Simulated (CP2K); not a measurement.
# C3H8OSi (SMILES C=C([SiH3])CO), step by step, part 2 of 4

CP2K 2026.2. The steps go on from the part before.

## Step 3: A structure relaxation at PM6 (held atoms (12, 4), held value 0.9599 angstrom, restraint k 0.5 a.u.) (run 2)

The input, molecule.xyz:

```xyz
13

C     -0.467520     1.376312     0.237853
C     -0.058520     0.160212     0.084653
Si     0.944680    -0.658288     1.400953
C     -0.238720    -0.715188    -1.109147
O     -0.917520    -0.010088    -2.186747
H     -0.312120     2.039212     1.106953
H     -1.115320     1.888212    -0.527247
H      0.391780    -1.934288     1.786253
H      1.077780     0.238812     2.648253
H      2.338780    -0.914388     0.900753
H     -0.997420    -1.545488    -0.815447
H      0.565400    -1.113200    -1.450300
H     -0.352220     0.738412    -2.417747
```

The input, job.inp:

```
&GLOBAL
  PROJECT_NAME job
  RUN_TYPE GEO_OPT
  PRINT_LEVEL LOW
&END GLOBAL
&FORCE_EVAL
  METHOD QS
  &DFT
    &QS
      METHOD PM6
      EPS_DEFAULT 1.0E-10
      &SE
        &COULOMB
          CUTOFF [angstrom] 50
          RC_RANGE [angstrom] 0
        &END COULOMB
        &EXCHANGE
          CUTOFF [angstrom] 50
          RC_RANGE [angstrom] 0
        &END EXCHANGE
      &END SE
    &END QS
    &POISSON
      PERIODIC NONE
      POISSON_SOLVER ANALYTIC
    &END POISSON
    &SCF
      SCF_GUESS ATOMIC
      EPS_SCF 1.0E-06
      MAX_SCF 100
      ADDED_MOS 2
      &DIAGONALIZATION
        ALGORITHM STANDARD
      &END DIAGONALIZATION
      &MIXING
        METHOD DIRECT_P_MIXING
        ALPHA 0.4
      &END MIXING
    &END SCF
    &PRINT
      &MOMENTS
        PERIODIC F
        REFERENCE COM
        MAX_MOMENT 1
      &END MOMENTS
      &MULLIKEN OFF
      &END MULLIKEN
      &HIRSHFELD OFF
      &END HIRSHFELD
    &END PRINT
  &END DFT
  &SUBSYS
    &CELL
      ABC 19.5 20 21.1
      PERIODIC NONE
    &END CELL
    &TOPOLOGY
      COORD_FILE_NAME molecule.xyz
      COORD_FILE_FORMAT XYZ
      &CENTER_COORDINATES
      &END CENTER_COORDINATES
    &END TOPOLOGY
    &COLVAR
      &DISTANCE
        ATOMS 12 4
      &END DISTANCE
    &END COLVAR
  &END SUBSYS
&END FORCE_EVAL
&MOTION
  &GEO_OPT
    OPTIMIZER BFGS
    MAX_ITER 100
    MAX_FORCE 0.001
    RMS_FORCE 6.7E-04
  &END GEO_OPT
  &CONSTRAINT
    &COLLECTIVE
      COLVAR 1
      INTERMOLECULAR T
      TARGET [angstrom] 0.9599
      &RESTRAINT
        K 0.5
      &END RESTRAINT
    &END COLLECTIVE
  &END CONSTRAINT
  &PRINT
    &TRAJECTORY
      &EACH
        GEO_OPT 1
      &END EACH
    &END TRAJECTORY
    &FORCES ON
      &EACH
        GEO_OPT 1
      &END EACH
    &END FORCES
    &RESTART OFF
    &END RESTART
    &RESTART_HISTORY OFF
    &END RESTART_HISTORY
  &END PRINT
&END MOTION
```

On the command line:

```console
OMP_NUM_THREADS=1 cp2k.psmp -i job.inp -o job.out
```

The program printed, shortened:

```text
[...]
 GLOBAL| Run type                                                        GEO_OPT
[...]
                             - Atoms:                                         13
[...]
                             - Spherical basis functions:                     33
[...]
 Number of electrons:                                                         30
[...]
  *** SCF run converged in    16 steps ***
[...]
 ENERGY| Total FORCE_EVAL ( QS ) energy [hartree]            -30.858713426024387
[...]
  *** SCF run converged in     8 steps ***
  Core-core repulsion energy [eV]:                           2167.73148247717063
  Core Hamiltonian energy [eV]:                             -1347.76625788136175
  Two-electron integral energy [eV]:                        -3320.10040465791189
  Electronic energy [eV]:                                   -3007.81646021031747
  Total energy [eV]:                                         -840.08497773314707
  Atomic reference energy [eV]:                               838.72517146546897
  Heat of formation [kcal/mol]:                               -31.35787996238635
[...]
 ENERGY| Total FORCE_EVAL ( QS ) energy [hartree]            -30.870686982074748
[...]
```

Wall time 1.6 s (1 thread of Arm Neoverse N1, shared host); peak memory 0.14 GiB.

The path in brief:

| step | energy from the first frame kept (eV) |
| --- | --- |
| 1 | 0.0000 |
| 3 | -0.1077 |
| 5 | -0.1163 |
| 7 | -0.1210 |
| 9 | -0.1223 |
| 11 | -0.1232 |
| 13 | -0.1242 |
| 15 | -0.1251 |
| 17 | -0.1258 |
| 19 | -0.1272 |
| 21 | -0.1298 |
| 23 | -0.1306 |
| 25 | -0.1320 |
| 27 | -0.1328 |
| 29 | -0.1331 |
| 31 | -0.1332 |
| 33 | -0.1332 |
| 34 | -0.1332 |

After the run. Bond lengths: C1–C2 1.335 Å, C2–Si3 1.868 Å, C2–C4 1.517 Å, C4–O5 1.448 Å, C1–H6 1.083 Å, C1–H7 1.089 Å, Si3–H8 1.483 Å, Si3–H9 1.482 Å, Si3–H10 1.483 Å, C4–H11 1.118 Å, C4–H12 0.992 Å, O5–H13 0.978 Å. Some angles: C1–C2–Si3 122.1°, C1–C2–C4 120.1°, Si3–C2–C4 117.7°, C2–C4–O5 111.4°, C2–C1–H6 125.0°, C2–C1–H7 122.2°, C2–Si3–H8 109.4°, C2–Si3–H9 110.4°, C2–Si3–H10 109.2°, C2–C4–H11 109.8°.

Runs 3 to 6 aren't shown in full; the table further down has their settings and results.

(Part 2 of 4 ends here.)
